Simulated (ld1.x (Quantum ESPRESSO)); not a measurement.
**Ni: generating and testing a TM potential**

Do these settings give a usable potential? It is generated, then checked for transferability, scattering, ghosts and hardness.

The numbers are computed with ld1.x (Quantum ESPRESSO) 7.5 (PBEsol, scalar-relativistic, spin-unpolarised reference atom).

## (1) The design

Typed settings, in words:

* element: nickel (Ni, Z = 28)
* type: norm-conserving Troullier–Martins (Kleinman–Bylander form)
* frozen core: [Ar]
* valence charge: 10
* reference configuration: 3d8 4s2 4p0
* partial waves: 4s (bound): rc 2.50 bohr; 4p (bound, empty): rc 2.70 bohr; 3d (bound): rc 0.85 bohr
* local potential: all-electron potential smoothed inside 2.10 bohr (lloc = -1)
* core correction: Bessel-smoothed model core, default radius (core density twice the valence density)

The outer shells as boxes (Hund's rule for the drawing; the calculation is spin-unpolarised):

```
[Ar] core
3d [↑↓][↑↓][↑↓][↑ ][↑ ]
4s [↑↓]
4p [  ][  ][  ]
```

An earlier all-electron run gives the scale for the radii.

All-electron outer shells of the reference configuration (PBEsol, scalar-relativistic, ld1.x):

| shell | level (eV) | outermost node (bohr) | outermost maximum (bohr) |
| --- | --- | --- | --- |
| 3s | -110.78 | 0.30 | 0.64 |
| 3p | -71.25 | 0.27 | 0.65 |
| 3d | -8.90 | – | 0.63 |
| 4s | -5.66 | 0.92 | 2.24 |
| 4p | -1.19 | 1.00 | 3.14 |

## (2) Generation

Ni.in reads:

```
 &input
   title='Ni', zed=28., rel=1, dft='PBESOL', iswitch=3,
   config='[Ar] 3d8 4s2 4p0',
   nld=3, rlderiv=2.95, eminld=-3.0, emaxld=5.0, deld=0.02
 /
 &inputp
   pseudotype=2, tm=.true., lloc=-1, rcloc=2.10,
   nlcc=.true., new_core_ps=.true.,
   file_pseudopw='Ni.UPF', file_wfcaegen='ae.wfc', file_wfcncgen='nc.wfc', file_beta='beta', file_chi='chi'
 /
3
4S  1  0   2.00   0.00  2.50  2.50  0.0
4P  2  1   0.00   0.00  2.70  2.70  0.0
3D  3  2   8.00   0.00  0.85  0.85  0.0
 &test
   configts(1)='3d8 4s2 4p0'
 /
```

On the command line:

```sh
ld1.x < Ni.in > Ni.out
```

Output in Ni.out (without the banner and most projector matrices):

```text
     Program LD1 v.7.5
     --------------------------- All-electron run ----------------------------

     Ni
     scalar relativistic calculation

     atomic number is 28.00
     dft =PBESOL   lsd =0 sic =0 latt =0  beta=0.20 tr2=1.0E-14
     Exchange-correlation= PBESOL
                           (   1   4  10   8   0   0   0)
     mesh =1195 r(mesh) =  98.77016 a.u. xmin = -7.00 dx = 0.01250
     1 Ry =  13.60569312 eV, c = 137.03599908

     n l     nl                  e(Ry)          e(Ha)          e(eV)
     1 0     1S 1( 2.00)      -603.0081      -301.5041     -8204.3437
     2 0     2S 1( 2.00)       -72.0919       -36.0459      -980.8602
     2 1     2P 1( 6.00)       -62.0452       -31.0226      -844.1684
     3 0     3S 1( 2.00)        -8.1420        -4.0710      -110.7772
     3 1     3P 1( 6.00)        -5.2371        -2.6186       -71.2545
     3 2     3D 1( 8.00)        -0.6542        -0.3271        -8.9004
     4 0     4S 1( 2.00)        -0.4162        -0.2081        -5.6621
     4 1     4P 1( 0.00)        -0.0876        -0.0438        -1.1922

     final scf error:  5.0E-15 reached in  39 iterations

     Etot =   -3038.473244 Ry,   -1519.236622 Ha,  -41340.534516 eV

     Ekin =    3080.334450 Ry,    1540.167225 Ha,   41910.085242 eV
     Encl =   -7295.645835 Ry,   -3647.822917 Ha,  -99262.318363 eV
     Eh   =    1300.641018 Ry,     650.320509 Ha,   17696.122551 eV
     Exc  =    -123.802877 Ry,     -61.901438 Ha,   -1684.423945 eV

     normalization and overlap integrals

     s(1S/1S) =  1.000000  <r> =   0.0541  <r2> =    0.0039  r(max) =   0.0353
     s(2S/2S) =  1.000000  <r> =   0.2451  <r2> =    0.0709  r(max) =   0.2055
     s(2P/2P) =  1.000000  <r> =   0.2154  <r2> =    0.0570  r(max) =   0.1641
     s(3S/3S) =  1.000000  <r> =   0.7406  <r2> =    0.6339  r(max) =   0.6410
     s(3P/3P) =  1.000000  <r> =   0.7790  <r2> =    0.7171  r(max) =   0.6491
     s(3D/3D) =  1.000000  <r> =   1.0113  <r2> =    1.3894  r(max) =   0.6252
     s(4S/4S) =  1.000000  <r> =   2.7945  <r2> =    9.1358  r(max) =   2.2374
     s(4P/4P) =  1.000000  <r> =   4.3319  <r2> =   22.9842  r(max) =   3.1355

     ------------------------ End of All-electron run ------------------------

     --------------------- Generating NC pseudopotential ---------------------

      Generating local potential from pseudized AE potential:
      Matching radius rcloc =   2.1000

      Local pseudo, rcloc= 2.102 Estimated cut-off energy=     5.52 Ry

      Computing core charge for nlcc:

       r > 0.39 : true rho core
      Core charge pseudized with two Bessel functions
      Integrated core pseudo-charge :  12.73

      Wfc   4S  rcut= 2.504  Using Troullier-Martins method

      Wfc   4P  rcut= 2.699  Using Troullier-Martins method

      Wfc   3D  rcut= 0.855  Using Troullier-Martins method

     ------------------- End of pseudopotential generation -------------------

     [... the all-electron block is printed once more ...]


     Computing logarithmic derivative in   2.96408
     Computing logarithmic derivative in   2.96408
     Computing the partial wave expansion
     R is outside the sphere for l=    0 j= 0.00
     R is outside the sphere for l=    1 j= 0.00
     R is outside the sphere for l=    2 j= 0.00

     ---------------------- Testing the pseudopotential ----------------------

     Ni
     scalar relativistic calculation

     atomic number is 28.00   valence charge is 10.00
     dft =PBESOL   lsd =0 sic =0 latt =0  beta=0.20 tr2=1.0E-14
     mesh =1195 r(mesh) =  98.77016 xmin = -7.00 dx = 0.01250

     n l     nl             e AE (Ry)        e PS (Ry)    De AE-PS (Ry)
     3 2     3D   1( 8.00)       -0.65417       -0.65414       -0.00003
     1 0     4S   1( 2.00)       -0.41616       -0.41616        0.00000
     2 1     4P   1( 0.00)       -0.08762       -0.08762       -0.00000

     eps = 6.7E-15  iter =  6

     Etot =   -3038.473244 Ry,   -1519.236622 Ha,  -41340.534516 eV
     Etotps =  -115.419137 Ry,     -57.709569 Ha,   -1570.357363 eV

     Ekin =     133.846376 Ry,      66.923188 Ha,    1821.072712 eV
     Encl =    -161.241238 Ry,     -80.620619 Ha,   -2193.798808 eV
     Ehrt =      74.059923 Ry,      37.029962 Ha,    1007.636591 eV
     Ecxc =     -56.496542 Ry,     -28.248271 Ha,    -768.674618 eV
     (Ecc =     -37.153738 Ry,     -18.576869 Ha,    -505.502352 eV)
     Epseu=    -105.587656 Ry,     -52.793828 Ha,   -1436.593240 eV

     ---------------------- End of pseudopotential test ----------------------
```

It took 3.8 s on 1 thread of Intel Xeon Platinum 8488C, shared host. This counts the later configuration tests of the new file too.

All-electron and pseudo partial waves u(r) = r·R(r), from the program's wave files:

```csv
r (bohr),3d AE,3d PS,4p AE,4p PS
0.135,0.1770,0.0824,0.0988,0.0022
0.270,0.5576,0.4585,-0.0048,0.0089
0.405,0.8364,0.8584,-0.1226,0.0199
0.540,0.9622,1.0003,-0.1681,0.0354
0.675,0.9770,0.9838,-0.1513,0.0551
0.810,0.9308,0.9308,-0.0988,0.0790
0.945,0.8574,0.8574,-0.0309,0.1070
1.080,0.7753,0.7753,0.0407,0.1386
1.215,0.6940,0.6940,0.1096,0.1734
1.350,0.6178,0.6178,0.1730,0.2105
1.485,0.5484,0.5484,0.2296,0.2490
1.620,0.4862,0.4862,0.2794,0.2875
1.755,0.4310,0.4310,0.3226,0.3247
1.890,0.3822,0.3822,0.3596,0.3593
2.025,0.3391,0.3391,0.3909,0.3901
2.160,0.3010,0.3010,0.4171,0.4165
2.295,0.2674,0.2674,0.4386,0.4384
2.430,0.2378,0.2378,0.4559,0.4558
2.565,0.2115,0.2115,0.4694,0.4694
2.700,0.1882,0.1882,0.4794,0.4794
2.835,0.1675,0.1675,0.4864,0.4864
2.970,0.1492,0.1492,0.4907,0.4907
3.105,0.1329,0.1329,0.4925,0.4925
3.240,0.1184,0.1184,0.4922,0.4922
3.375,0.1055,0.1055,0.4900,0.4900
3.510,0.0940,0.0940,0.4863,0.4863
```

[end of part 1 of 2]
